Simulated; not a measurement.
# W2S: one candidate structure, part 2 of 3

Where does W2S go from the start given, 3R molybdenite type (R3m, No. 160)?

DFT PBE, scalar-relativistic, plane waves, PAW.

## Step 3: Coarse relaxation

File input.yaml:

```yaml
crystal:
  lattice:
    - [1.545980381, 0.8925721891, 5.98580203]
    - [-1.545980381, 0.8925721891, 5.98580203]
    - [0.0, -1.7851443782, 5.98580203]
  atoms:
    - { symbol: W, position: [0.7484, 0.7484, 0.7484] }
    - { symbol: W, position: [0.5849, 0.5849, 0.5849] }
    - { symbol: S, position: [0.0, 0.0, 0.0] }
basis:
  ecutwfc: 420
kpoints:
  mp_grid: { grid: [6, 6, 6] }
hamiltonian:
  xc: pbe
scf:
  occupations: { method: gaussian, width: 0.1 }
  lower_state_search: "off"
output:
  forces: true
  stress: true
  eigenvalues: true
relax:
  adjacent_minimum: "off"
  f_tol: 0.04
  max_steps: 70
  cell: { stress_tol: 0.4 }
```

Started as:

```
dft run input.yaml --threads 1 --pin off --max-ram 2560MiB --backend cpu --events-out ev --progress --plain --runs-dir out
```

Standard output:

```text
Warning: RAYON_NUM_THREADS=1 ignored (pool sized by the plan → 1); use --threads N
basis.fft_grid_basis auto: the FFT boxes are laid along the combinations [[1, 0, -1], [0, 1, -1], [0, 0, 1]] of the cell's own vectors, 3.092, 3.092 and 6.246 Å long. The dense box has 24×24×45 points. Along the cell's own vectors, as sized, it would have 45×45×45, 3.52 times as many. Of the 6 symmetry operations that the crystal satisfies within crystal.symmetry.tolerance (time reversal apart; of a slab, those that keep its plane) the dense box along the cell's own vectors carries 6, and the one as laid loses 4 of those. basis.fft_grid_basis: typed keeps the cell's own vectors: state it where this run's energies or levels are differenced outside the engine with another run's, or held beside a run that keeps those vectors.
Engine: dft, aarch64-unknown-linux-gnu
Pseudopotentials: kind: paw
Pseudopotential: W, paw, valence charge 14, recommended cutoff 420 eV (normal), W.paw
Pseudopotential: S, paw, valence charge 6, recommended cutoff 420 eV (normal), S.paw
Functional definition: PBE
  parameter kappa = 0.804
  parameter beta = 0.06672455060314922
  exchange = pbe_x(kappa = kappa, mu = beta*pi^2/3)
  correlation = pbe_c(beta = beta)
Crystal: 3 atoms, lattice volume = 49.559 Å³
Basis set: ecut = 420 eV, 969 PW (Γ), FFT grids on a1−a3, a2−a3, a3, exchange–correlation on 48×48×90 points (8 copies of the dense FFT grid, shifted against one another)
Bands: 21, of which v1, the nominal top of the filled ones, is band 17 counted from 1 (16 counted from 0)
Symmetry: 6 space group operations
Space group: R3m (ITA 160), of the structure as read, at distance tolerance 3.7e-5 Å
k-points: 32 of 216 (time reversal used)
Non-local potential: W, projectors of the file, l = 0: 3, l = 1: 2, l = 2: 2, l = 3: 1
Non-local potential: S, projectors of the file, l = 0: 2, l = 1: 2, l = 2: 2
PAW form: soft (Blöchl's): semilocal exchange-correlation on the pseudo side does not see the compensation charge
PAW one-centre angular grid: W, 590 points (default); XC on 64 Gauss nodes
PAW one-centre angular grid: S, 110 points (default); XC on 64 Gauss nodes
Initial density: superposition of atomic densities (neutral atoms: chi_scale 0, normalization atom), corrected by the library's trained network
Initial wavefunctions: pseudopotential atomic-orbital guess
Functional: x = pbe(κ = 0.804, μ = 0.2195149727645171), c = pbe(β = 0.06672455060314922)
SCF iter   1: F=—  HF=-21669.828158 eV  |F-HF|=—  |Δ(HF+E_count)|=         —  Δρ=7.74e-3  dr2=4.57e-2  ethr=1.77e-3  ⟨swp⟩=5.2  Hψ=3330  notcnv=0
preconditioner: auto → Kerker (q_TF=auto, 2.562 Å⁻¹)  [metal: Δε(μ)=0.024 eV  Ē_g=7.339 eV  σ=0.100 eV  W_gap=0.13  n_scr=16 (ndim 8)  ℏωp=22.4 eV  f_vac=0.000  D(μ)=3.08/eV (n_scr^D=30)]
SCF iter   2: F=—  HF=-21669.820621 eV  |F-HF|=—  |Δ(HF+E_count)|=   7.54e-3  Δρ=4.62e-3  dr2=1.77e-2  ethr=1.34e-4  ⟨swp⟩=1.0  Hψ=928  notcnv=0
SCF iter   3: F=—  HF=-21669.818563 eV  |F-HF|=—  |Δ(HF+E_count)|=   2.06e-3  Δρ=5.74e-4  dr2=1.68e-4  ethr=5.22e-5  ⟨swp⟩=2.0  Hψ=945  notcnv=0
SCF iter   4: F=—  HF=-21669.818553 eV  |F-HF|=—  |Δ(HF+E_count)|=   1.02e-5  Δρ=2.03e-4  dr2=3.36e-5  ethr=4.95e-7  ⟨swp⟩=2.2  Hψ=980  notcnv=0
SCF iter   5: F=—  HF=-21669.818571 eV  |F-HF|=—  |Δ(HF+E_count)|=   1.81e-5  Δρ=4.08e-5  dr2=9.55e-7  ethr=9.88e-8  ⟨swp⟩=2.0  Hψ=868  notcnv=0
SCF iter   6: F=-21669.818571 eV  HF=-21669.818571 eV  |F-HF|=4.75e-8  |Δ(HF+E_count)|=   4.05e-8  Δρ=1.06e-5  dr2=9.71e-8  ethr=2.94e-10  ⟨swp⟩=7.0  Hψ=3305  notcnv=0
SCF 1 converged in 6 iterations: F = -21669.818571 eV  dr2 = 9.71e-8
relax step   1: F+E_penalty+E_count = -21669.81857120 eV  Δ(F+E_penalty+E_count) = +0.000e0 eV  max|allowed force component| = 4.137e0 eV/Å  Δτ_max = 0.0000 Å  P = -0.062 GPa  Ω = 49.559 Å³  (6 SCF iters, dr2 threshold 1.00e-7 eV, accepted)
Crystal: 3 atoms, lattice volume = 46.179 Å³
Basis set: ecut = 420 eV, 901 PW (Γ), FFT grids on a1−a3, a2−a3, a3, exchange–correlation on 48×48×90 points (8 copies of the dense FFT grid, shifted against one another)
Initial density: handed on by an earlier stage of this run
Initial wavefunctions: those handed on with the density
iter 1 solved again at ethr=2.76e-3 eV; its pass at ethr=3.10e-3 eV (dr2=9.39e-1 eV) is discarded
SCF iter   1: F=—  HF=-21671.361215 eV  |F-HF|=—  |Δ(HF+E_count)|=         —  Δρ=2.07e-2  dr2=9.40e-1  ethr=2.76e-3  ⟨swp⟩=1.0  Hψ=4489  notcnv=0
preconditioner: auto → Kerker (q_TF=auto, 2.593 Å⁻¹)  [metal: Δε(μ)=0.064 eV  Ē_g=7.257 eV  σ=0.100 eV  W_gap=0.35  n_scr=16 (ndim 8)  ℏωp=23.2 eV  f_vac=0.000  D(μ)=1.58/eV (n_scr^D=10)]
SCF iter   2: F=—  HF=-21671.258585 eV  |F-HF|=—  |Δ(HF+E_count)|=   1.03e-1  Δρ=1.25e-2  dr2=3.93e-1  ethr=2.76e-3  ⟨swp⟩=1.0  Hψ=672  notcnv=0
SCF iter   3: F=—  HF=-21671.176315 eV  |F-HF|=—  |Δ(HF+E_count)|=   8.23e-2  Δρ=2.29e-3  dr2=8.26e-3  ethr=1.15e-3  ⟨swp⟩=2.1  Hψ=1082  notcnv=0  defer=2
SCF iter   4: F=—  HF=-21671.174614 eV  |F-HF|=—  |Δ(HF+E_count)|=   1.70e-3  Δρ=7.57e-4  dr2=2.75e-4  ethr=2.43e-5  ⟨swp⟩=2.0  Hψ=988  notcnv=0  defer=2
SCF iter   5: F=—  HF=-21671.174584 eV  |F-HF|=—  |Δ(HF+E_count)|=   3.02e-5  Δρ=1.48e-4  dr2=1.10e-5  ethr=8.08e-7  ⟨swp⟩=2.0  Hψ=961  notcnv=0  defer=2
SCF iter   6: F=—  HF=-21671.174585 eV  |F-HF|=—  |Δ(HF+E_count)|=   9.57e-7  Δρ=3.19e-5  dr2=4.56e-7  ethr=3.25e-8  ⟨swp⟩=2.3  Hψ=1015  notcnv=0  defer=2
SCF iter   7: F=-21671.174585 eV  HF=-21671.174585 eV  |F-HF|=6.05e-9  |Δ(HF+E_count)|=   7.43e-8  Δρ=5.29e-6  dr2=1.48e-8  ethr=8.82e-10  ⟨swp⟩=5.6  Hψ=2726  notcnv=0
SCF 2 converged in 7 iterations: F = -21671.174585 eV  dr2 = 1.48e-8
relax step   2: F+E_penalty+E_count = -21671.17458495 eV  Δ(F+E_penalty+E_count) = -1.356e0 eV  max|allowed force component| = 2.882e0 eV/Å  Δτ_max = 0.1902 Å  P = -2.584 GPa  Ω = 46.179 Å³  energy of the carried Pulay correction = +1.168e-3 eV  (7 SCF iters, dr2 threshold 3.00e-7 eV, accepted)
Crystal: 3 atoms, lattice volume = 43.773 Å³
Basis set: ecut = 420 eV, 841 PW (Γ), FFT grids on a1−a3, a2−a3, a3, exchange–correlation on 48×48×90 points (8 copies of the dense FFT grid, shifted against one another)
iter 1 solved again at ethr=2.33e-3 eV; its pass at ethr=3.10e-3 eV (dr2=7.92e-1 eV) is discarded
SCF iter   1: F=—  HF=-21671.850352 eV  |F-HF|=—  |Δ(HF+E_count)|=         —  Δρ=2.32e-2  dr2=7.96e-1  ethr=2.33e-3  ⟨swp⟩=1.0  Hψ=4574  notcnv=0
preconditioner: auto → Kerker (q_TF=auto, 2.616 Å⁻¹)  [metal: Δε(μ)=0.063 eV  Ē_g=7.381 eV  σ=0.100 eV  W_gap=0.34  n_scr=16 (ndim 8)  ℏωp=23.8 eV  f_vac=0.000  D(μ)=2.37/eV (n_scr^D=28)]
SCF iter   2: F=—  HF=-21671.755997 eV  |F-HF|=—  |Δ(HF+E_count)|=   9.44e-2  Δρ=1.38e-2  dr2=3.17e-1  ethr=2.33e-3  ⟨swp⟩=1.0  Hψ=672  notcnv=0
SCF iter   3: F=—  HF=-21671.686783 eV  |F-HF|=—  |Δ(HF+E_count)|=   6.92e-2  Δρ=2.12e-3  dr2=6.59e-3  ethr=9.32e-4  ⟨swp⟩=2.1  Hψ=1026  notcnv=0  defer=2
SCF iter   4: F=—  HF=-21671.685280 eV  |F-HF|=—  |Δ(HF+E_count)|=   1.50e-3  Δρ=6.87e-4  dr2=2.02e-4  ethr=1.94e-5  ⟨swp⟩=2.0  Hψ=1094  notcnv=0  defer=2
SCF iter   5: F=—  HF=-21671.685245 eV  |F-HF|=—  |Δ(HF+E_count)|=   3.58e-5  Δρ=1.35e-4  dr2=9.76e-6  ethr=5.95e-7  ⟨swp⟩=2.1  Hψ=897  notcnv=0  defer=2
SCF iter   6: F=-21671.685245 eV  HF=-21671.685245 eV  |F-HF|=4.74e-8  |Δ(HF+E_count)|=   5.59e-8  Δρ=2.83e-5  dr2=2.94e-7  ethr=8.82e-10  ⟨swp⟩=5.5  Hψ=3518  notcnv=0
SCF 3 converged in 6 iterations: F = -21671.685245 eV  dr2 = 2.94e-7
relax step   3: F+E_penalty+E_count = -21671.68524466 eV  Δ(F+E_penalty+E_count) = -5.107e-1 eV  max|allowed force component| = 9.515e-1 eV/Å  Δτ_max = 0.1793 Å  P = +8.230 GPa  Ω = 43.773 Å³  energy of the carried Pulay correction = +2.051e-3 eV  (6 SCF iters, dr2 threshold 3.00e-7 eV, accepted)
Crystal: 3 atoms, lattice volume = 46.476 Å³
Basis set: ecut = 420 eV, 889 PW (Γ), FFT grids on a1−a3, a2−a3, a3, exchange–correlation on 48×48×90 points (8 copies of the dense FFT grid, shifted against one another)
iter 1 solved again at ethr=1.92e-4 eV; its pass at ethr=3.10e-3 eV (dr2=6.52e-2 eV) is discarded
SCF iter   1: F=—  HF=-21671.712365 eV  |F-HF|=—  |Δ(HF+E_count)|=         —  Δρ=5.93e-3  dr2=6.54e-2  ethr=1.92e-4  ⟨swp⟩=1.0  Hψ=4110  notcnv=0
preconditioner: auto → Kerker (q_TF=auto, 2.590 Å⁻¹)  [metal: Δε(μ)=0.104 eV  Ē_g=7.248 eV  σ=0.100 eV  W_gap=0.44  n_scr=16 (ndim 8)  ℏωp=23.1 eV  f_vac=0.000  D(μ)=2.12/eV (n_scr^D=22)]
SCF iter   2: F=—  HF=-21671.705173 eV  |F-HF|=—  |Δ(HF+E_count)|=   7.19e-3  Δρ=3.68e-3  dr2=2.83e-2  ethr=1.92e-4  ⟨swp⟩=1.0  Hψ=672  notcnv=0
SCF iter   3: F=—  HF=-21671.699314 eV  |F-HF|=—  |Δ(HF+E_count)|=   5.86e-3  Δρ=6.63e-4  dr2=4.70e-4  ethr=8.31e-5  ⟨swp⟩=2.0  Hψ=887  notcnv=0
SCF iter   4: F=—  HF=-21671.699221 eV  |F-HF|=—  |Δ(HF+E_count)|=   9.29e-5  Δρ=1.99e-4  dr2=1.83e-5  ethr=1.38e-6  ⟨swp⟩=2.0  Hψ=939  notcnv=0
SCF iter   5: F=—  HF=-21671.699222 eV  |F-HF|=—  |Δ(HF+E_count)|=   9.02e-7  Δρ=3.27e-5  dr2=4.84e-7  ethr=5.37e-8  ⟨swp⟩=2.1  Hψ=832  notcnv=0
SCF iter   6: F=-21671.699222 eV  HF=-21671.699222 eV  |F-HF|=4.60e-9  |Δ(HF+E_count)|=   1.19e-7  Δρ=6.92e-6  dr2=1.91e-8  ethr=8.82e-10  ⟨swp⟩=5.9  Hψ=2868  notcnv=0
SCF 4 converged in 6 iterations: F = -21671.699222 eV  dr2 = 1.91e-8
relax step   4: F+E_penalty+E_count = -21671.69922216 eV  Δ(F+E_penalty+E_count) = -1.398e-2 eV  max|allowed force component| = 3.110e-1 eV/Å  Δτ_max = 0.0421 Å  P = -7.283 GPa  Ω = 46.476 Å³  energy of the carried Pulay correction = +1.062e-3 eV  (6 SCF iters, dr2 threshold 3.00e-7 eV, accepted)
Crystal: 3 atoms, lattice volume = 44.887 Å³
Basis set: ecut = 420 eV, 877 PW (Γ), FFT grids on a1−a3, a2−a3, a3, exchange–correlation on 48×48×90 points (8 copies of the dense FFT grid, shifted against one another)
iter 1 solved again at ethr=3.22e-5 eV; its pass at ethr=3.10e-3 eV (dr2=1.09e-2 eV) is discarded
SCF iter   1: F=—  HF=-21671.739250 eV  |F-HF|=—  |Δ(HF+E_count)|=         —  Δρ=2.70e-3  dr2=1.13e-2  ethr=3.22e-5  ⟨swp⟩=1.1  Hψ=3912  notcnv=0
preconditioner: auto → Kerker (q_TF=auto, 2.605 Å⁻¹)  [metal: Δε(μ)=0.034 eV  Ē_g=7.378 eV  σ=0.100 eV  W_gap=0.19  n_scr=16 (ndim 8)  ℏωp=23.5 eV  f_vac=0.000  D(μ)=2.03/eV (n_scr^D=22)]
SCF iter   2: F=—  HF=-21671.738002 eV  |F-HF|=—  |Δ(HF+E_count)|=   1.25e-3  Δρ=1.63e-3  dr2=4.64e-3  ethr=3.22e-5  ⟨swp⟩=1.0  Hψ=673  notcnv=0
SCF iter   3: F=—  HF=-21671.737023 eV  |F-HF|=—  |Δ(HF+E_count)|=   9.79e-4  Δρ=3.20e-4  dr2=1.55e-4  ethr=1.36e-5  ⟨swp⟩=2.0  Hψ=875  notcnv=0
SCF iter   4: F=—  HF=-21671.736988 eV  |F-HF|=—  |Δ(HF+E_count)|=   3.48e-5  Δρ=9.87e-5  dr2=4.17e-6  ethr=4.56e-7  ⟨swp⟩=2.0  Hψ=920  notcnv=0
iter 5 did not close the SCF: its close was put off for the readings that it lacked (scf_convergence_deferred on its scf_iter line)
SCF iter   5: F=-21671.736988 eV  HF=-21671.736988 eV  |F-HF|=4.83e-9  |Δ(HF+E_count)|=   9.50e-8  Δρ=1.77e-5  dr2=1.51e-7  ethr=1.23e-8  ⟨swp⟩=2.0  Hψ=892  notcnv=0
SCF iter   6: F=-21671.736988 eV  HF=-21671.736988 eV  |F-HF|=1.46e-11  |Δ(HF+E_count)|=   2.24e-8  Δρ=3.58e-6  dr2=5.86e-9  ethr=4.44e-10  ⟨swp⟩=2.7  Hψ=2368  notcnv=0
SCF 5 converged in 6 iterations: F = -21671.736988 eV  dr2 = 5.86e-9
relax step   5: F+E_penalty+E_count = -21671.73698822 eV  Δ(F+E_penalty+E_count) = -3.777e-2 eV  max|allowed force component| = 1.301e-1 eV/Å  Δτ_max = 0.0147 Å  P = +0.923 GPa  Ω = 44.887 Å³  energy of the carried Pulay correction = +1.637e-3 eV  (6 SCF iters, dr2 threshold 3.00e-7 eV, accepted)
Crystal: 3 atoms, lattice volume = 45.034 Å³
iter 1 solved again at ethr=2.38e-6 eV; its pass at ethr=3.10e-3 eV (dr2=8.08e-4 eV) is discarded
SCF iter   1: F=—  HF=-21671.737929 eV  |F-HF|=—  |Δ(HF+E_count)|=         —  Δρ=7.51e-4  dr2=8.13e-4  ethr=2.38e-6  ⟨swp⟩=2.6  Hψ=3633  notcnv=0
preconditioner: auto → Kerker (q_TF=auto, 2.603 Å⁻¹)  [metal: Δε(μ)=0.051 eV  Ē_g=7.375 eV  σ=0.100 eV  W_gap=0.28  n_scr=16 (ndim 8)  ℏωp=23.5 eV  f_vac=0.000  D(μ)=2.00/eV (n_scr^D=22)]
SCF iter   2: F=—  HF=-21671.737858 eV  |F-HF|=—  |Δ(HF+E_count)|=   7.07e-5  Δρ=4.22e-4  dr2=2.62e-4  ethr=2.38e-6  ⟨swp⟩=1.0  Hψ=672  notcnv=0
SCF iter   3: F=—  HF=-21671.737814 eV  |F-HF|=—  |Δ(HF+E_count)|=   4.46e-5  Δρ=5.53e-5  dr2=4.02e-6  ethr=7.72e-7  ⟨swp⟩=2.0  Hψ=794  notcnv=0
iter 4 did not close the SCF: its close was put off for the readings that it lacked (scf_convergence_deferred on its scf_iter line)
SCF iter   4: F=-21671.737813 eV  HF=-21671.737813 eV  |F-HF|=1.04e-7  |Δ(HF+E_count)|=   1.05e-6  Δρ=1.68e-5  dr2=1.95e-7  ethr=1.18e-8  ⟨swp⟩=2.0  Hψ=924  notcnv=0
iter 5 did not close the SCF: its close was put off for the readings that it lacked (scf_convergence_deferred on its scf_iter line)
SCF iter   5: F=-21671.737813 eV  HF=-21671.737813 eV  |F-HF|=3.04e-9  |Δ(HF+E_count)|=   2.82e-8  Δρ=3.38e-6  dr2=7.51e-9  ethr=5.73e-10  ⟨swp⟩=2.0  Hψ=962  notcnv=0
SCF iter   6: F=-21671.737813 eV  HF=-21671.737813 eV  |F-HF|=1.86e-10  |Δ(HF+E_count)|=  3.27e-11  Δρ=8.14e-7  dr2=4.35e-10  ethr=2.21e-11  ⟨swp⟩=2.1  Hψ=2019  notcnv=0
SCF 6 converged in 6 iterations: F = -21671.737813 eV  dr2 = 4.35e-10
relax step   6: F+E_penalty+E_count = -21671.73781266 eV  Δ(F+E_penalty+E_count) = -8.244e-4 eV  max|allowed force component| = 2.187e-2 eV/Å  Δτ_max = 0.0061 Å  P = +0.009 GPa  Ω = 45.034 Å³  energy of the carried Pulay correction = +1.583e-3 eV  (6 SCF iters, dr2 threshold 3.00e-7 eV, accepted)
Basis set: ecut = 420 eV, 877 PW (Γ), FFT grids on a1−a3, a2−a3, a3, exchange–correlation on 48×48×80 points (8 copies of the dense FFT grid, shifted against one another)
Initial wavefunctions: pseudopotential atomic-orbital guess (no wavefunctions were taken with the density)
iter 1 solved again at ethr=8.19e-8 eV; its pass at ethr=3.10e-3 eV (dr2=2.78e-5 eV) is discarded
SCF iter   1: F=—  HF=-21671.736709 eV  |F-HF|=—  |Δ(HF+E_count)|=         —  Δρ=2.11e-4  dr2=2.62e-6  ethr=8.19e-8  ⟨swp⟩=3.0  Hψ=5044  notcnv=0
preconditioner: auto → Kerker (q_TF=auto, 2.603 Å⁻¹)  [metal: Δε(μ)=0.049 eV  Ē_g=7.373 eV  σ=0.100 eV  W_gap=0.26  n_scr=16 (ndim 8)  ℏωp=23.5 eV  f_vac=0.000  D(μ)=2.00/eV (n_scr^D=22)]
SCF iter   2: F=—  HF=-21671.736740 eV  |F-HF|=—  |Δ(HF+E_count)|=   3.10e-5  Δρ=1.12e-4  dr2=7.26e-7  ethr=7.69e-9  ⟨swp⟩=1.1  Hψ=708  notcnv=0
SCF iter   3: F=—  HF=-21671.736740 eV  |F-HF|=—  |Δ(HF+E_count)|=   4.09e-7  Δρ=4.50e-6  dr2=2.83e-9  ethr=2.14e-9  ⟨swp⟩=2.5  Hψ=1226  notcnv=0
iter 4 did not close the SCF: its close was put off for the readings that it lacked (scf_convergence_deferred on its scf_iter line)
SCF iter   4: F=-21671.736740 eV  HF=-21671.736740 eV  |F-HF|=4.37e-11  |Δ(HF+E_count)|=  4.91e-10  Δρ=5.75e-7  dr2=1.10e-10  ethr=8.33e-12  ⟨swp⟩=2.2  Hψ=927  notcnv=0
iter 5 did not close the SCF: its close was put off for the readings that it lacked (scf_convergence_deferred on its scf_iter line)
SCF iter   5: F=-21671.736740 eV  HF=-21671.736740 eV  |F-HF|=0.00e0  |Δ(HF+E_count)|=  1.82e-11  Δρ=7.37e-8  dr2=3.65e-12  ethr=1.00e-12  ⟨swp⟩=1.2  Hψ=677  notcnv=0
SCF iter   6: F=-21671.736740 eV  HF=-21671.736740 eV  |F-HF|=0.00e0  |Δ(HF+E_count)|=  3.64e-12  Δρ=1.85e-8  dr2=2.65e-13  ethr=1.00e-12  ⟨swp⟩=2.0  Hψ=1671  notcnv=0
SCF 7 converged in 6 iterations: F = -21671.736740 eV  dr2 = 2.65e-13
relax step   7: F+E_penalty+E_count = -21671.73674021 eV  Δ(F+E_penalty+E_count) = +1.072e-3 eV  max|allowed force component| = 2.187e-2 eV/Å  Δτ_max = 0.0000 Å  P = -0.006 GPa  Ω = 45.034 Å³  stress off target by 7.85e-2 GPa  SCF on the basis re-selected at this cell (its energy is not comparable with the rows above)  (6 SCF iters)
basis re-selected at this cell: Δ(F+E_penalty+E_count) = +1.072e-3 eV, ΔP = -0.015 GPa vs the last step (what re-selecting the basis moved, of the pressure what is left beyond the Pulay correction that the steps carried, after the strain that the cell walked since its last selection, with what the two solves' SCF thresholds leave and, on support functions, any second-order correction that the steps lacked; it is no measure of the basis error at this ecutwfc). The dense FFT grid was sized anew with the basis: this SCF ran on 24×24×40 points, the steps before it on 24×24×45, so part of this shift can come from that change (see relax.cell in the input reference). This SCF's stress stands 7.85e-2 GPa from its target on what of the cell is left free (relax.cell.stress_tol is 4.00e-1 GPa) and its largest allowed force component is 2.19e-2 eV/Å (relax.f_tol is 4.00e-2 eV/Å): within both
SCF converged after 6 iterations
Free energy (F): -21671.736740 eV
Harris-Foulkes:  -21671.736740 eV  (|F-HF|=0.00e0)
Internal energy: -21671.726764 eV  (E = F + TS)
E sigma→0 (E₀):  -21671.731752 eV
Entropy (-TS):   -0.009976 eV (-3.325 meV/atom)
Fermi energy:    19.852295 eV
--- Per-component energies (eV) ---
  E_band       = -179.361478
  E_kinetic    = 1013.639724
  E_local      = -1459.888568  (includes V_loc(G=0)·N_el)
  E_nonlocal   = 29.601359
  E_hartree    = 530.406474
  E_xc         = -632.793129
  E_vxc        = -567.713288  (∫ρ·V_xc dr)
  E_paw        = -17725.870984  (= ΣΔE_a)
  E_vpaw       = -255.813522  (= ΣTr[D̂ρ^β])
  E_aug_tail   = -0.000128  (compensation charges beyond the density's cutoff)
  E_ewald      = -3426.821512
  E_smearing   = -0.009976  (= −TS)
  E_closure    = 0.000000  (closes the sum)
  Σ components = -21671.736740   (vs F -21671.736740, Δ=0.00e0)
--- Forces (eV/Å), atoms counted from 1 ---
  atom   1  W     -0.00000000    -0.00000000     0.01514143
  atom   2  W      0.00000000    -0.00000000     0.00672386
  atom   3  S      0.00000000    -0.00000000    -0.02186520
  max |Σ_I F_I| component: 7.82e-8 eV/Å
--- Stress (GPa, compression-positive) ---
        0.030273       0.000000      -0.000000
        0.000000       0.030273       0.000000
       -0.000000       0.000000      -0.078531
  P = ⅓ Tr σ = -0.0060 GPa (-0.060 kbar)
--- Band table (eV; the first three rows and the last of 32) ---
  k-point 0: bands = ["-54.3424", "-54.2596", "-18.9804", "-18.4256", "-18.4256", "-18.3114", "-18.2976", "-18.2976", "2.8403", "11.2374", "13.9726", "15.8833", "15.8833", "18.0967", "18.0967", "18.1500", "18.2551", "19.5183", "19.5183", "20.6031", "20.6031"]
  k-point 1: bands = ["-54.3329", "-54.2562", "-18.9379", "-18.5740", "-18.4603", "-18.4055", "-18.3154", "-18.2855", "3.2454", "11.6529", "13.7301", "15.0996", "15.6541", "17.0149", "17.7559", "18.3661", "18.7119", "19.5857", "20.1128", "20.8294", "21.5660"]
  k-point 2: bands = ["-54.3133", "-54.2501", "-18.8898", "-18.8085", "-18.5475", "-18.5265", "-18.3533", "-18.3205", "4.1545", "11.6050", "12.3488", "15.1953", "16.0331", "16.5058", "17.0698", "18.2221", "18.7978", "21.2646", "21.3656", "21.8041", "22.0484"]
  k-point 31: bands = ["-54.3401", "-54.2619", "-18.8735", "-18.4327", "-18.4327", "-18.4282", "-18.2902", "-18.2902", "3.0503", "10.1344", "14.6366", "15.6840", "15.6840", "17.8572", "18.2055", "18.2055", "19.4068", "19.4068", "20.2759", "21.5112", "21.5112"]
--- Relaxed structure (6 steps of the walk, 6 accepted, 1 SCFs on fresh bases) ---
  F+E_penalty+E_count = -21671.73674021 eV   max|allowed force component| = 2.187e-2 eV/Å   (the final SCF, on the basis selected at the relaxed cell)
  cell:  # Å, volume = 45.0337 Å³
    - [1.540894149324108, 0.8896356519049929, 5.475221532689338]
    - [-1.540894149324108, 0.8896356519049929, 5.475221532689338]
    - [1.6623507395986607e-32, -1.7792713038099872, 5.475221532689338]
  atoms:
    - { symbol: W, position: [0.7677113496624002, 0.7677113496624002, 0.7677113496624002] }
    - { symbol: W, position: [0.5665763676346183, 0.5665763676346183, 0.5665763676346183] }
    - { symbol: S, position: [-0.0009877172970184911, -0.0009877172970184911, -0.0009877172970184907] }
```

It took 30 s on 1 thread of Arm Neoverse V1, shared host; peak memory 0.34 GiB.

Relaxation path:

```csv
step,energy from step 1 (eV/cell),largest force component (eV/Å),pressure (GPa),volume (Å³)
1,0.0000,4.1365,-0.06,49.56
2,-1.3560,2.8815,-2.58,46.18
3,-1.8667,0.9515,8.23,43.77
4,-1.8807,0.3110,-7.28,46.48
5,-1.9184,0.1301,0.92,44.89
6,-1.9192,0.0219,0.01,45.03
7,-1.9182,0.0219,-0.01,45.03
```

Step 1 is the start. Step 7 repeats the geometry before it on a plane-wave basis chosen anew for that cell, so its energy need not be comparable with the rows above.

Lengths and angles in the start's conventional setting:

|  | before | after | change |
| --- | --- | --- | --- |
| a (Å) | 3.092 | 3.082 | -0.3 % |
| b (Å) | 3.092 | 3.082 | -0.3 % |
| c (Å) | 17.957 | 16.426 | -8.5 % |
| volume (Å³/atom) | 16.52 | 15.01 | -9.1 % |
| shortest distance (Å) | 2.311 | 2.412 | +4.3 % |
| space group (0.01 Å) | R3m | R3m | same |

Forces and stress were held to the start's 6 operations: a distortion of lower symmetry was not tested.

(Part 2 of 3 ends here.)
